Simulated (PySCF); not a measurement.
# C₃H₁₀Si: core binding energies at several levels of theory, part 2 of 3

PySCF 2.14.0. Atoms count from 0.

## (6) Core-electron binding energies: PBE, X2C

The job: settings as JSON, then the geometry in Å.

```
{"job": {"kind": "xps", "xc": "PBE"}, "charge": 0, "multiplicity": 1}
C     -1.867384     0.061543    -0.147532
C     -0.423927     0.227494     0.304577
C      0.561011    -0.625426    -0.494192
Si     2.357567    -0.465131     0.055518
H     -2.198284    -0.984283    -0.043205
H     -1.987009     0.339826    -1.207051
H     -2.552821     0.689019     0.443033
H     -0.136150     1.290890     0.228664
H     -0.344940    -0.024480     1.376810
H      0.506921    -0.368271    -1.567145
H      0.280511    -1.692340    -0.429363
H      2.830577     0.947466    -0.093825
H      2.500713    -0.852642     1.494420
H      3.243837    -1.349076    -0.763454
```

Method: delta-SCF UKS PBE, pcX-2 on the ionised atom, pcseg-1 elsewhere, spin-free X2C.

Log:

```text
ground state, core basis on atom 0 (C), 141 functions
  cycle   1  E = -409.99872411  |g| = 5.07e-01
  cycle   2  E = -409.87226412  |g| = 8.43e-01
  cycle   3  E = -410.07085015  |g| = 5.88e-02
  cycle   4  E = -410.07175376  |g| = 2.80e-02
  cycle   5  E = -410.07193424  |g| = 7.11e-03
  cycle   6  E = -410.07194682  |g| = 1.29e-03
  cycle   7  E = -410.07194534  |g| = 4.43e-04
  E(ground) = -410.07166677 Eh
hole in C 1s of atom 0
  cycle   1  E = -398.87283379  |g| = 1.52e+00
  cycle   2  E = -397.98930465  |g| = 1.98e+00
  cycle   3  E = -399.37721090  |g| = 3.28e-01
  cycle   4  E = -399.41582333  |g| = 1.23e-01
  cycle   5  E = -399.42260521  |g| = 4.73e-02
  cycle   6  E = -399.42368778  |g| = 6.87e-03
  cycle   7  E = -399.42370979  |g| = 2.88e-03
  cycle   8  E = -399.42371393  |g| = 9.24e-04
  cycle   9  E = -399.42371446  |g| = 2.34e-04
  E(ion) = -399.42345522 Eh   <S^2> = 0.7605   hole on atom = 1.000   binding energy = 289.753 eV
ground state, core basis on atom 1 (C), 141 functions
  cycle   1  E = -410.07238317  |g| = 7.25e-02
  cycle   2  E = -410.07230809  |g| = 2.33e-02
  cycle   3  E = -410.07220733  |g| = 3.05e-02
  cycle   4  E = -410.07243719  |g| = 1.69e-03
  cycle   5  E = -410.07243848  |g| = 4.69e-04
  E(ground) = -410.07235484 Eh
hole in C 1s of atom 1
  cycle   1  E = -398.86018647  |g| = 1.53e+00
  cycle   2  E = -397.79012376  |g| = 2.10e+00
  cycle   3  E = -399.36788260  |g| = 3.41e-01
  cycle   4  E = -399.41498108  |g| = 8.87e-02
  cycle   5  E = -399.41823063  |g| = 3.67e-02
  cycle   6  E = -399.41888742  |g| = 6.59e-03
  cycle   7  E = -399.41891076  |g| = 1.83e-03
  cycle   8  E = -399.41891338  |g| = 6.83e-04
  cycle   9  E = -399.41891379  |g| = 2.46e-04
  E(ion) = -399.41878954 Eh   <S^2> = 0.7609   hole on atom = 1.000   binding energy = 289.898 eV
ground state, core basis on atom 2 (C), 141 functions
  cycle   1  E = -410.07236394  |g| = 7.25e-02
  cycle   2  E = -410.07226986  |g| = 2.46e-02
  cycle   3  E = -410.07216074  |g| = 3.24e-02
  cycle   4  E = -410.07241976  |g| = 1.65e-03
  cycle   5  E = -410.07242095  |g| = 3.81e-04
  E(ground) = -410.07230354 Eh
hole in C 1s of atom 2
  cycle   1  E = -398.86903131  |g| = 1.53e+00
  cycle   2  E = -397.79472544  |g| = 2.09e+00
  cycle   3  E = -399.38543345  |g| = 3.43e-01
  cycle   4  E = -399.43226169  |g| = 1.09e-01
  cycle   5  E = -399.43720347  |g| = 4.48e-02
  cycle   6  E = -399.43818563  |g| = 4.61e-03
  cycle   7  E = -399.43819670  |g| = 1.18e-03
  cycle   8  E = -399.43819858  |g| = 3.65e-04
  E(ion) = -399.43802045 Eh   <S^2> = 0.7610   hole on atom = 1.000   binding energy = 289.374 eV
ground state, core basis on atom 3 (Si), 152 functions
  cycle   1  E = -410.13848417  |g| = 2.67e-01
  cycle   2  E = -410.13846899  |g| = 4.40e-02
  cycle   3  E = -410.13831057  |g| = 4.31e-02
  cycle   4  E = -410.13866182  |g| = 1.21e-02
  cycle   5  E = -410.13870299  |g| = 1.20e-03
  cycle   6  E = -410.13870189  |g| = 1.39e-04
  E(ground) = -410.13850835 Eh
hole in Si 1s of atom 3
  cycle   1  E = -341.32716228  |g| = 4.42e+00
  cycle   2  E = -341.36139905  |g| = 2.28e+00
  cycle   3  E = -342.06587776  |g| = 7.70e-01
  cycle   4  E = -342.34803603  |g| = 3.31e-01
  cycle   5  E = -342.40363773  |g| = 1.22e-01
  cycle   6  E = -342.41164889  |g| = 2.03e-02
  cycle   7  E = -342.41183295  |g| = 9.55e-03
  cycle   8  E = -342.41187944  |g| = 1.71e-03
  cycle   9  E = -342.41188071  |g| = 4.43e-04
  E(ion) = -342.41170970 Eh   <S^2> = 0.7515   hole on atom = 1.000   binding energy = 1842.940 eV
hole in Si 2p of atom 3
  cycle   1  E = -405.91344764  |g| = 1.23e+00
  cycle   2  E = -405.75558772  |g| = 1.17e+00
  cycle   3  E = -406.20691873  |g| = 2.33e-01
  cycle   4  E = -406.23444600  |g| = 1.15e-01
  cycle   5  E = -406.24066701  |g| = 4.11e-02
  cycle   6  E = -406.24164977  |g| = 6.23e-03
  cycle   7  E = -406.24166832  |g| = 1.79e-03
  cycle   8  E = -406.24166914  |g| = 6.03e-04
  cycle   9  E = -406.24167045  |g| = 1.11e-04
  E(ion) = -406.24149741 Eh   <S^2> = 0.7518   hole on atom = 1.002   binding energy = 106.043 eV
  2p3/2 = 105.847 eV   2p1/2 = 106.470 eV
```

Run time: 19 s. Hardware: 1 thread of Arm Neoverse V1, shared host; peak memory 0.54 GiB.

Binding energies by hole, beside the orbital energy of the ground state; the difference holds orbital relaxation and, for a density functional, its self-interaction error:

| hole | stands for | environment | ΔSCF (eV; 2p as the shell's mean) | −ε (eV) | ⟨S²⟩ |
| --- | --- | --- | --- | --- | --- |
| C1s on C0 | C0 | methyl carbon | 289.75 | 268.9 | 0.761 |
| C1s on C1 | C1 | sp3 CH2 | 289.90 | 269.2 | 0.761 |
| C1s on C2 | C2 | sp3 CH2 bonded to Si | 289.37 | 269.0 | 0.761 |
| Si1s on Si3 | Si3 | silicon bonded to C, 3 H | 1842.94 | 1783.1 | 0.751 |
| Si2p on Si3 | Si3 | silicon bonded to C, 3 H | 106.05 | 93.7 | 0.752 |

With the spin-orbit splitting: Si3 2p3/2 105.85, 2p1/2 106.47 eV. The table gives each 2p level as the mean over the whole 2p shell (two parts 2p3/2, one part 2p1/2), which differs a little from the single hole in the log.

## (7) X-ray photoelectron lines: HF, X2C

Settings changed since step 6:

```diff
@@ -1,2 +1,2 @@
-{"job": {"kind": "xps", "xc": "PBE"}, "charge": 0, "multiplicity": 1}
+{"job": {"kind": "xps", "xc": "HF"}, "charge": 0, "multiplicity": 1}
 C     -1.867384     0.061543    -0.147532
```

With the program's defaults for keys left out, this is: delta-SCF UKS HF, pcX-2 on the ionised atom, pcseg-1 elsewhere, spin-free X2C.

Log:

```text
ground state, core basis on atom 0 (C), 141 functions
  cycle   1  E = -408.87236802  |g| = 3.25e-01
  cycle   2  E = -408.91415481  |g| = 9.40e-02
  cycle   3  E = -408.91746865  |g| = 3.58e-02
  cycle   4  E = -408.91787677  |g| = 4.85e-03
  cycle   5  E = -408.91788780  |g| = 1.09e-03
  cycle   6  E = -408.91788868  |g| = 2.79e-04
  E(ground) = -408.91788868 Eh
hole in C 1s of atom 0
  cycle   1  E = -397.69559466  |g| = 1.49e+00
  cycle   2  E = -398.05852353  |g| = 7.45e-01
  cycle   3  E = -398.23960393  |g| = 1.00e-01
  cycle   4  E = -398.24388713  |g| = 2.13e-02
  cycle   5  E = -398.24446344  |g| = 1.40e-02
  cycle   6  E = -398.24484465  |g| = 7.23e-03
  cycle   7  E = -398.24497601  |g| = 2.00e-03
  cycle   8  E = -398.24498492  |g| = 4.83e-04
  E(ion) = -398.24498492 Eh   <S^2> = 0.7861   hole on atom = 1.000   binding energy = 290.425 eV
ground state, core basis on atom 1 (C), 141 functions
  cycle   1  E = -408.92016465  |g| = 2.67e-02
  cycle   2  E = -408.92024390  |g| = 4.34e-03
  cycle   3  E = -408.92024846  |g| = 1.77e-03
  cycle   4  E = -408.92024932  |g| = 2.80e-04
  E(ground) = -408.92024932 Eh
hole in C 1s of atom 1
  cycle   1  E = -397.68595114  |g| = 1.50e+00
  cycle   2  E = -398.02966846  |g| = 7.93e-01
  cycle   3  E = -398.23812137  |g| = 1.10e-01
  cycle   4  E = -398.24336738  |g| = 2.20e-02
  cycle   5  E = -398.24400646  |g| = 1.37e-02
  cycle   6  E = -398.24441684  |g| = 6.85e-03
  cycle   7  E = -398.24453808  |g| = 2.06e-03
  cycle   8  E = -398.24454691  |g| = 5.75e-04
  cycle   9  E = -398.24454744  |g| = 2.47e-04
  E(ion) = -398.24454744 Eh   <S^2> = 0.7887   hole on atom = 1.000   binding energy = 290.501 eV
ground state, core basis on atom 2 (C), 141 functions
  cycle   1  E = -408.92023035  |g| = 2.69e-02
  cycle   2  E = -408.92031214  |g| = 5.17e-03
  cycle   3  E = -408.92031832  |g| = 2.11e-03
  cycle   4  E = -408.92031956  |g| = 2.92e-04
  E(ground) = -408.92031956 Eh
hole in C 1s of atom 2
  cycle   1  E = -397.70048877  |g| = 1.50e+00
  cycle   2  E = -398.04490753  |g| = 8.04e-01
  cycle   3  E = -398.26142071  |g| = 1.07e-01
  cycle   4  E = -398.26639020  |g| = 2.11e-02
  cycle   5  E = -398.26696737  |g| = 1.33e-02
  cycle   6  E = -398.26731647  |g| = 6.84e-03
  cycle   7  E = -398.26743421  |g| = 1.94e-03
  cycle   8  E = -398.26744236  |g| = 5.20e-04
  cycle   9  E = -398.26744279  |g| = 2.26e-04
  E(ion) = -398.26744279 Eh   <S^2> = 0.7864   hole on atom = 1.000   binding energy = 289.880 eV
ground state, core basis on atom 3 (Si), 152 functions
  cycle   1  E = -408.98530851  |g| = 7.26e-02
  cycle   2  E = -408.98550501  |g| = 8.57e-03
  cycle   3  E = -408.98551959  |g| = 3.32e-03
  cycle   4  E = -408.98552277  |g| = 7.50e-04
  cycle   5  E = -408.98552306  |g| = 1.61e-04
  E(ground) = -408.98552306 Eh
hole in Si 1s of atom 3
  cycle   1  E = -340.05548928  |g| = 4.32e+00
  cycle   2  E = -341.00855084  |g| = 1.00e+00
  cycle   3  E = -341.10289540  |g| = 7.90e-02
  cycle   4  E = -341.10457527  |g| = 1.73e-02
  cycle   5  E = -341.10474686  |g| = 5.84e-03
  cycle   6  E = -341.10478789  |g| = 2.74e-03
  cycle   7  E = -341.10480319  |g| = 1.52e-03
  cycle   8  E = -341.10481028  |g| = 6.63e-04
  cycle   9  E = -341.10481167  |g| = 2.42e-04
  E(ion) = -341.10481167 Eh   <S^2> = 0.7550   hole on atom = 1.000   binding energy = 1847.128 eV
hole in Si 2p of atom 3
  cycle   1  E = -404.76706208  |g| = 1.20e+00
  cycle   2  E = -405.05804822  |g| = 3.89e-01
  cycle   3  E = -405.08409881  |g| = 3.00e-02
  cycle   4  E = -405.08465024  |g| = 1.23e-02
  cycle   5  E = -405.08479480  |g| = 6.13e-03
  cycle   6  E = -405.08486474  |g| = 3.13e-03
  cycle   7  E = -405.08488945  |g| = 1.43e-03
  cycle   8  E = -405.08489546  |g| = 5.00e-04
  E(ion) = -405.08489546 Eh   <S^2> = 0.7607   hole on atom = 1.002   binding energy = 106.141 eV
  2p3/2 = 105.951 eV   2p1/2 = 106.545 eV
```

Wall time 16 s (1 thread of Arm Neoverse V1, shared host); peak memory 0.54 GiB.

The holes in one table. −ε is the ground-state orbital energy:

| hole | stands for | environment | ΔSCF (eV; 2p as the shell's mean) | −ε (eV) | ⟨S²⟩ |
| --- | --- | --- | --- | --- | --- |
| C1s on C0 | C0 | methyl carbon | 290.42 | 305.4 | 0.786 |
| C1s on C1 | C1 | sp3 CH2 | 290.50 | 305.7 | 0.789 |
| C1s on C2 | C2 | sp3 CH2 bonded to Si | 289.88 | 305.3 | 0.786 |
| Si1s on Si3 | Si3 | silicon bonded to C, 3 H | 1847.13 | 1875.7 | 0.755 |
| Si2p on Si3 | Si3 | silicon bonded to C, 3 H | 106.15 | 114.8 | 0.761 |

With the spin-orbit splitting: Si3 2p3/2 105.95, 2p1/2 106.55 eV. The table gives each 2p level as the mean over the whole 2p shell (two parts 2p3/2, one part 2p1/2), which differs a little from the single hole in the log.

## (8) Core-electron binding energies: SCAN, X2C

Settings changed since step 7:

```diff
@@ -1,2 +1,2 @@
-{"job": {"kind": "xps", "xc": "HF"}, "charge": 0, "multiplicity": 1}
+{"job": {"kind": "xps", "basis": "pcX-1"}, "charge": 0, "multiplicity": 1}
 C     -1.867384     0.061543    -0.147532
```

With the program's defaults for keys left out, this is: delta-SCF UKS SCAN, pcX-1 on the ionised atom, pcseg-1 elsewhere, spin-free X2C.

Log:

```text
ground state, core basis on atom 0 (C), 120 functions
  cycle   1  E = -410.25150078  |g| = 4.69e-01
  cycle   2  E = -410.18964735  |g| = 6.60e-01
  cycle   3  E = -410.31257855  |g| = 4.25e-02
  cycle   4  E = -410.31306604  |g| = 1.78e-02
  cycle   5  E = -410.31313758  |g| = 6.95e-03
  cycle   6  E = -410.31314832  |g| = 9.67e-04
  cycle   7  E = -410.31314939  |g| = 4.41e-04
  E(ground) = -410.35022981 Eh
hole in C 1s of atom 0
  cycle   1  E = -399.08152491  |g| = 1.50e+00
  cycle   2  E = -398.54959786  |g| = 1.71e+00
  cycle   3  E = -399.59756902  |g| = 3.10e-01
  cycle   4  E = -399.63258744  |g| = 7.57e-02
  cycle   5  E = -399.63485078  |g| = 4.03e-02
  cycle   6  E = -399.63570803  |g| = 5.82e-03
  cycle   7  E = -399.63572880  |g| = 2.79e-03
  cycle   8  E = -399.63573408  |g| = 1.23e-03
  cycle   9  E = -399.63573636  |g| = 6.11e-04
  cycle  10  E = -399.63573511  |g| = 1.29e-04
  E(ion) = -399.67204004 Eh   <S^2> = 0.7675   hole on atom = 1.000   binding energy = 290.568 eV
ground state, core basis on atom 1 (C), 120 functions
  cycle   1  E = -410.31318054  |g| = 4.47e-02
  cycle   2  E = -410.31289376  |g| = 5.45e-02
  cycle   3  E = -410.31362806  |g| = 2.96e-03
  cycle   4  E = -410.31362928  |g| = 2.23e-03
  cycle   5  E = -410.31363056  |g| = 4.37e-04
  E(ground) = -410.35077835 Eh
hole in C 1s of atom 1
  cycle   1  E = -399.06852627  |g| = 1.51e+00
  cycle   2  E = -398.38916514  |g| = 1.82e+00
  cycle   3  E = -399.58623449  |g| = 3.33e-01
  cycle   4  E = -399.63030724  |g| = 5.84e-02
  cycle   5  E = -399.63164662  |g| = 2.33e-02
  cycle   6  E = -399.63192455  |g| = 6.29e-03
  cycle   7  E = -399.63194800  |g| = 2.42e-03
  cycle   8  E = -399.63195350  |g| = 1.17e-03
  cycle   9  E = -399.63195572  |g| = 6.62e-04
  cycle  10  E = -399.63195595  |g| = 1.37e-04
  E(ion) = -399.66816875 Eh   <S^2> = 0.7688   hole on atom = 1.000   binding energy = 290.689 eV
ground state, core basis on atom 2 (C), 120 functions
  cycle   1  E = -410.31235954  |g| = 4.34e-02
  cycle   2  E = -410.31202844  |g| = 5.50e-02
  cycle   3  E = -410.31277108  |g| = 3.67e-03
  cycle   4  E = -410.31277184  |g| = 2.51e-03
  cycle   5  E = -410.31277508  |g| = 4.90e-04
  E(ground) = -410.35022719 Eh
hole in C 1s of atom 2
  cycle   1  E = -399.07809733  |g| = 1.51e+00
  cycle   2  E = -398.38015866  |g| = 1.82e+00
  cycle   3  E = -399.60325960  |g| = 3.36e-01
  cycle   4  E = -399.64822617  |g| = 7.18e-02
  cycle   5  E = -399.65016761  |g| = 3.38e-02
  cycle   6  E = -399.65075914  |g| = 4.58e-03
  cycle   7  E = -399.65077530  |g| = 1.62e-03
  cycle   8  E = -399.65077847  |g| = 7.94e-04
  cycle   9  E = -399.65077877  |g| = 5.05e-04
  cycle  10  E = -399.65077799  |g| = 7.98e-05
  E(ion) = -399.68692507 Eh   <S^2> = 0.7679   hole on atom = 1.000   binding energy = 290.163 eV
ground state, core basis on atom 3 (Si), 132 functions
  cycle   1  E = -410.41044995  |g| = 1.83e-01
  cycle   2  E = -410.41019069  |g| = 5.48e-02
  cycle   3  E = -410.40999841  |g| = 5.60e-02
  cycle   4  E = -410.41085144  |g| = 6.65e-03
  cycle   5  E = -410.41085923  |g| = 9.43e-04
  cycle   6  E = -410.41085891  |g| = 1.29e-04
  E(ground) = -410.40599728 Eh
hole in Si 1s of atom 3
  cycle   1  E = -341.49728265  |g| = 4.35e+00
  cycle   2  E = -341.81642950  |g| = 2.00e+00
  cycle   3  E = -342.36509691  |g| = 5.69e-01
  cycle   4  E = -342.52414273  |g| = 2.13e-01
  cycle   5  E = -342.54898227  |g| = 6.73e-02
  cycle   6  E = -342.55128636  |g| = 2.01e-02
  cycle   7  E = -342.55149341  |g| = 6.46e-03
  cycle   8  E = -342.55151285  |g| = 2.74e-03
  cycle   9  E = -342.55151703  |g| = 4.09e-04
  E(ion) = -342.55518974 Eh   <S^2> = 0.7522   hole on atom = 1.000   binding energy = 1846.315 eV
hole in Si 2p of atom 3
  cycle   1  E = -406.15340755  |g| = 1.22e+00
  cycle   2  E = -406.13711862  |g| = 9.80e-01
  cycle   3  E = -406.45343350  |g| = 1.73e-01
  cycle   4  E = -406.46884329  |g| = 7.95e-02
  cycle   5  E = -406.47197405  |g| = 2.65e-02
  cycle   6  E = -406.47239011  |g| = 4.65e-03
  cycle   7  E = -406.47239692  |g| = 2.62e-03
  cycle   8  E = -406.47240127  |g| = 4.39e-04
  E(ion) = -406.47954758 Eh   <S^2> = 0.7522   hole on atom = 1.002   binding energy = 106.844 eV
  2p3/2 = 106.643 eV   2p1/2 = 107.263 eV
```

Run time: 25 s. Hardware: 1 thread of Arm Neoverse V1, shared host; peak memory 0.54 GiB.

The holes in one table. −ε is the ground-state orbital energy:

| hole | stands for | environment | ΔSCF (eV; 2p as the shell's mean) | −ε (eV) | ⟨S²⟩ |
| --- | --- | --- | --- | --- | --- |
| C1s on C0 | C0 | methyl carbon | 290.57 | 273.3 | 0.768 |
| C1s on C1 | C1 | sp3 CH2 | 290.69 | 273.6 | 0.769 |
| C1s on C2 | C2 | sp3 CH2 bonded to Si | 290.16 | 273.3 | 0.768 |
| Si1s on Si3 | Si3 | silicon bonded to C, 3 H | 1846.31 | 1793.0 | 0.752 |
| Si2p on Si3 | Si3 | silicon bonded to C, 3 H | 106.85 | 95.9 | 0.752 |

With the spin-orbit splitting: Si3 2p3/2 106.64, 2p1/2 107.26 eV. The table gives each 2p level as the mean over the whole 2p shell (two parts 2p3/2, one part 2p1/2), which differs a little from the single hole in the log.

## (9) Core-electron binding energies: SCAN, X2C

Settings changed since step 8:

```diff
@@ -1,2 +1,2 @@
-{"job": {"kind": "xps", "basis": "pcX-1"}, "charge": 0, "multiplicity": 1}
+{"job": {"kind": "xps", "basis": "def2-TZVP"}, "charge": 0, "multiplicity": 1}
 C     -1.867384     0.061543    -0.147532
```

Level: delta-SCF UKS SCAN, def2-TZVP on the ionised atom, pcseg-1 elsewhere, spin-free X2C.

Log:

```text
ground state, core basis on atom 0 (C), 127 functions
  cycle   1  E = -410.26667561  |g| = 4.78e-01
  cycle   2  E = -410.19948887  |g| = 6.80e-01
  cycle   3  E = -410.33038000  |g| = 4.49e-02
  cycle   4  E = -410.33093639  |g| = 1.80e-02
  cycle   5  E = -410.33100875  |g| = 7.12e-03
  cycle   6  E = -410.33102030  |g| = 1.16e-03
  cycle   7  E = -410.33101973  |g| = 4.86e-04
  E(ground) = -410.36855378 Eh
hole in C 1s of atom 0
  cycle   1  E = -399.09808973  |g| = 1.47e+00
  cycle   2  E = -398.59408587  |g| = 1.58e+00
  cycle   3  E = -399.58692062  |g| = 3.47e-01
  cycle   4  E = -399.63627026  |g| = 7.70e-02
  cycle   5  E = -399.63904936  |g| = 3.30e-02
  cycle   6  E = -399.63962241  |g| = 6.38e-03
  cycle   7  E = -399.63964748  |g| = 2.72e-03
  cycle   8  E = -399.63965292  |g| = 1.34e-03
  cycle   9  E = -399.63965468  |g| = 5.82e-04
  cycle  10  E = -399.63965480  |g| = 1.72e-04
  E(ion) = -399.67601136 Eh   <S^2> = 0.7665   hole on atom = 1.000   binding energy = 290.959 eV
ground state, core basis on atom 1 (C), 127 functions
  cycle   1  E = -410.33175394  |g| = 2.12e-02
  cycle   2  E = -410.33171197  |g| = 2.39e-02
  cycle   3  E = -410.33185770  |g| = 2.14e-03
  cycle   4  E = -410.33185835  |g| = 6.03e-04
  cycle   5  E = -410.33185799  |g| = 1.25e-04
  E(ground) = -410.36945873 Eh
hole in C 1s of atom 1
  cycle   1  E = -399.08557867  |g| = 1.47e+00
  cycle   2  E = -398.42114680  |g| = 1.70e+00
  cycle   3  E = -399.57327072  |g| = 3.74e-01
  cycle   4  E = -399.63453635  |g| = 5.15e-02
  cycle   5  E = -399.63570293  |g| = 2.30e-02
  cycle   6  E = -399.63596984  |g| = 6.95e-03
  cycle   7  E = -399.63600087  |g| = 2.61e-03
  cycle   8  E = -399.63600665  |g| = 1.22e-03
  cycle   9  E = -399.63600831  |g| = 6.58e-04
  cycle  10  E = -399.63600787  |g| = 1.91e-04
  E(ion) = -399.67223026 Eh   <S^2> = 0.7679   hole on atom = 1.000   binding energy = 291.086 eV
ground state, core basis on atom 2 (C), 127 functions
  cycle   1  E = -410.33171120  |g| = 2.01e-02
  cycle   2  E = -410.33166596  |g| = 2.33e-02
  cycle   3  E = -410.33180191  |g| = 2.38e-03
  cycle   4  E = -410.33180131  |g| = 1.22e-03
  cycle   5  E = -410.33180205  |g| = 3.11e-04
  E(ground) = -410.36955405 Eh
hole in C 1s of atom 2
  cycle   1  E = -399.09570198  |g| = 1.47e+00
  cycle   2  E = -398.42230239  |g| = 1.69e+00
  cycle   3  E = -399.58762455  |g| = 3.81e-01
  cycle   4  E = -399.65228915  |g| = 6.89e-02
  cycle   5  E = -399.65424090  |g| = 3.35e-02
  cycle   6  E = -399.65482238  |g| = 4.71e-03
  cycle   7  E = -399.65483917  |g| = 1.74e-03
  cycle   8  E = -399.65484273  |g| = 7.64e-04
  cycle   9  E = -399.65484323  |g| = 5.19e-04
  cycle  10  E = -399.65484435  |g| = 1.09e-04
  E(ion) = -399.69096819 Eh   <S^2> = 0.7668   hole on atom = 1.000   binding energy = 290.579 eV
ground state, core basis on atom 3 (Si), 129 functions
  cycle   1  E = -410.35660641  |g| = 4.13e-02
  cycle   2  E = -410.35659680  |g| = 3.01e-02
  cycle   3  E = -410.35673234  |g| = 8.71e-03
  cycle   4  E = -410.35675311  |g| = 1.05e-03
  cycle   5  E = -410.35675246  |g| = 4.62e-04
  E(ground) = -410.35275141 Eh
hole in Si 1s of atom 3
  cycle   1  E = -341.42371301  |g| = 2.95e+00
  cycle   2  E = -341.67854390  |g| = 1.58e+00
  cycle   3  E = -342.21002146  |g| = 4.69e-01
  cycle   4  E = -342.34489908  |g| = 1.50e-01
  cycle   5  E = -342.35605057  |g| = 5.82e-02
  cycle   6  E = -342.35804263  |g| = 8.67e-03
  cycle   7  E = -342.35807171  |g| = 4.88e-03
  cycle   8  E = -342.35808459  |g| = 1.07e-03
  cycle   9  E = -342.35808579  |g| = 3.25e-04
  E(ion) = -342.36230720 Eh   <S^2> = 0.7521   hole on atom = 1.000   binding energy = 1850.114 eV
hole in Si 2p of atom 3
  cycle   1  E = -406.09816831  |g| = 1.18e+00
  cycle   2  E = -406.06901646  |g| = 9.10e-01
  cycle   3  E = -406.38602066  |g| = 2.04e-01
  cycle   4  E = -406.40992299  |g| = 7.51e-02
  cycle   5  E = -406.41265631  |g| = 2.63e-02
  cycle   6  E = -406.41306245  |g| = 4.87e-03
  cycle   7  E = -406.41307401  |g| = 1.77e-03
  cycle   8  E = -406.41307612  |g| = 5.34e-04
  cycle   9  E = -406.41307611  |g| = 1.49e-04
  E(ion) = -406.42193014 Eh   <S^2> = 0.7521   hole on atom = 1.003   binding energy = 106.963 eV
  2p3/2 = 106.769 eV   2p1/2 = 107.380 eV
```

It took 29 s on 1 thread of Arm Neoverse V1, shared host; peak memory 0.54 GiB.

The holes in one table. −ε is the ground-state orbital energy:

| hole | stands for | environment | ΔSCF (eV; 2p as the shell's mean) | −ε (eV) | ⟨S²⟩ |
| --- | --- | --- | --- | --- | --- |
| C1s on C0 | C0 | methyl carbon | 290.96 | 273.3 | 0.766 |
| C1s on C1 | C1 | sp3 CH2 | 291.09 | 273.6 | 0.768 |
| C1s on C2 | C2 | sp3 CH2 bonded to Si | 290.58 | 273.4 | 0.767 |
| Si1s on Si3 | Si3 | silicon bonded to C, 3 H | 1850.11 | 1794.0 | 0.752 |
| Si2p on Si3 | Si3 | silicon bonded to C, 3 H | 106.97 | 96.0 | 0.752 |

With the spin-orbit splitting: Si3 2p3/2 106.77, 2p1/2 107.38 eV. The table gives each 2p level as the mean over the whole 2p shell (two parts 2p3/2, one part 2p1/2), which differs a little from the single hole in the log.

(Part 2 of 3 ends here.)
